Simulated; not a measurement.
**C3H8Si (SMILES CC(C)[SiH]) at BHLYP/6-31G(d) (spherical functions)**

Aim: the electronic atomisation energy of C3H8Si at BHLYP/6-31G* (spherical functions), from 4 runs. 

The calculation is run with an electronic-structure code.

62 further runs of the same task are left out: 62 set aside as unsound or not needed.

**1. The molecule**

The species is C3H8Si (12 atoms), meant as a singlet with charge 0. SMILES: `CC(C)[SiH]`. Geometry: relaxed at PBE0-D4/def2-TZVP. This is one conformer, not always the lowest.

Bond lengths: C1–C2 1.513 Å, C2–C3 1.532 Å, C2–Si4 1.900 Å, C1–H5 1.093 Å, C1–H6 1.093 Å, C1–H7 1.096 Å, C2–H8 1.091 Å, C3–H9 1.089 Å, C3–H10 1.146 Å, C3–H11 1.090 Å, Si4–H12 1.529 Å. Some angles: C1–C2–C3 114.4°, C1–C2–Si4 122.7°, C3–C2–Si4 84.0°, C1–C2–H8 111.2°, C3–C2–H8 110.2°, Si4–C2–H8 111.4°, C2–C1–H5 111.1°, C2–C1–H6 110.7°, C2–C1–H7 112.0°, C2–C3–H9 112.0°.

**2. The energy at BHLYP/6-31G(d) (spherical functions)**

File input.yaml:

```yaml
basis:
  gaussian:
    orbitals: 6-31G_st_-spherical.json
crystal:
  periodic: [false, false, false]
  atoms:
    - {symbol: C, position_ang: [-0.253100, 0.907000, -1.062800]}
    - {symbol: C, position_ang: [0.097600, -0.436300, -0.460200]}
    - {symbol: C, position_ang: [0.789900, -0.357500, 0.904100]}
    - {symbol: Si, position_ang: [-1.169000, -1.505700, 0.467600]}
    - {symbol: H, position_ang: [-0.840100, 0.787500, -1.976500]}
    - {symbol: H, position_ang: [-0.850600, 1.498900, -0.364400]}
    - {symbol: H, position_ang: [0.640200, 1.486400, -1.322400]}
    - {symbol: H, position_ang: [0.694200, -1.034400, -1.150400]}
    - {symbol: H, position_ang: [0.750400, 0.645900, 1.325000]}
    - {symbol: H, position_ang: [0.284700, -1.010900, 1.698600]}
    - {symbol: H, position_ang: [1.807500, -0.747500, 0.908500]}
    - {symbol: H, position_ang: [-1.874800, -0.288600, 1.067000]}
hamiltonian:
  xc: {name: BHLYP}
accuracy: high
output: {orbitals: {seedname: orbitals}}
```

The basis set 6-31G* is read from a file made from the Basis Set Exchange's data (not shown).

The run is started by

```console
$ dft run input.yaml --threads 1 --pin off --max-ram 3480MiB --events-out events.jsonl --progress --plain --runs-dir runs
```

Standard output:

```text
Warning: RAYON_NUM_THREADS=1 ignored (pool sized by the plan → 1); use --threads N
Functional definition: BHLYP
  name "BHLYP"
  parameter a = 0.5
  exchange = (1 - a)*b88_x + a*exact_x
  correlation = lyp_c
1918 factors; integrals over basis functions are off by at most 3.9e-9 eV
mean field evaluation 1: about -11110.1589 eV, gradient 3.9e1 eV
mean field evaluation 2: about -11110.3577 eV, gradient 3.8e1 eV
mean field evaluation 4: about -11113.9586 eV, gradient 1.3e0 eV
mean field evaluation 8: about -11114.5445 eV, gradient 1.4e-1 eV
mean field evaluation 16: about -11114.5447 eV, gradient 1.4e-4 eV
mean field -11114.54470059 eV, -408.4519840375 hartree, gradient 5.1e-8 eV, S^2 0.000000; 0 other end points of the search recorded, 0 dependent functions left out
reference -11114.54472618 eV, -408.4519849780 hartree; 20, 20 occupied and 56, 56 virtual orbitals, 1918 factors
Total energy: -11114.54472618 eV, -408.4519849780 hartree
```

It took 4.8 s on 1 thread of Intel Xeon 6975P-C (Granite Rapids), shared host; peak memory 0.27 GiB.

**3. The C atom at the same level**

File input.yaml:

```yaml
crystal:
  periodic: [false, false, false]
  atoms:
    - {symbol: C, position_ang: [0.000000, 0.000000, 0.000000]}
basis:
  gaussian:
    orbitals: 6-31G_st_-spherical.json
magnetization:
  spin_polarized: true
  initial_magnetization: 2
hamiltonian:
  xc: {name: BHLYP}
accuracy: high
```

The basis set 6-31G* is read from a file made from the Basis Set Exchange's data (not shown).

Run the same way, it converges to -37.83454 Eh (log not shown).

**4. The H atom at the same level**

File in.yaml:

```yaml
crystal:
  periodic: [false, false, false]
  atoms:
    - {symbol: H, position_ang: [0.000000, 0.000000, 0.000000]}
basis:
  gaussian:
    orbitals: "6-31G*"
magnetization:
  spin_polarized: true
  initial_magnetization: 1
hamiltonian:
  xc: {name: BHLYP}
accuracy: high
```

Run the same way, it converges to -0.49683 Eh (log not shown).

**5. The Si atom**

File input.yaml:

```yaml
basis:
  gaussian:
    orbitals: 6-31G_st_-spherical.json
crystal:
  periodic: [false, false, false]
  atoms:
    - {symbol: Si, position_ang: [0.000000, 0.000000, 0.000000]}
magnetization:
  spin_polarized: true
  initial_magnetization: 2
hamiltonian:
  xc: {name: BHLYP}
accuracy: high
```

The basis set 6-31G* is read from a file made from the Basis Set Exchange's data (not shown).

Run the same way, it converges to -289.35663 Eh (log not shown).

**6. What came out**

At BHLYP/6-31G* (spherical functions):

| quantity | value |
| --- | --- |
| molecule: total energy | -408.45198 Eh |
| molecule: HOMO energy | -6.93 eV |
| molecule: LUMO energy | -0.28 eV |
| molecule: HOMO–LUMO gap | 6.66 eV |
| C atom: total energy | -37.83454 Eh |
| C atom: ⟨S²⟩ | 2.003 |
| H atom: total energy | -0.49683 Eh |
| H atom: ⟨S²⟩ | 0.750 |
| Si atom: total energy | -289.35663 Eh |
| Si atom: ⟨S²⟩ | 2.003 |
| electronic atomisation energy | 44.002 eV |

What this shows: Taking the molecule apart into free atoms costs 44.00 eV (1015 kcal/mol), before zero-point energy and without spin-orbit coupling.
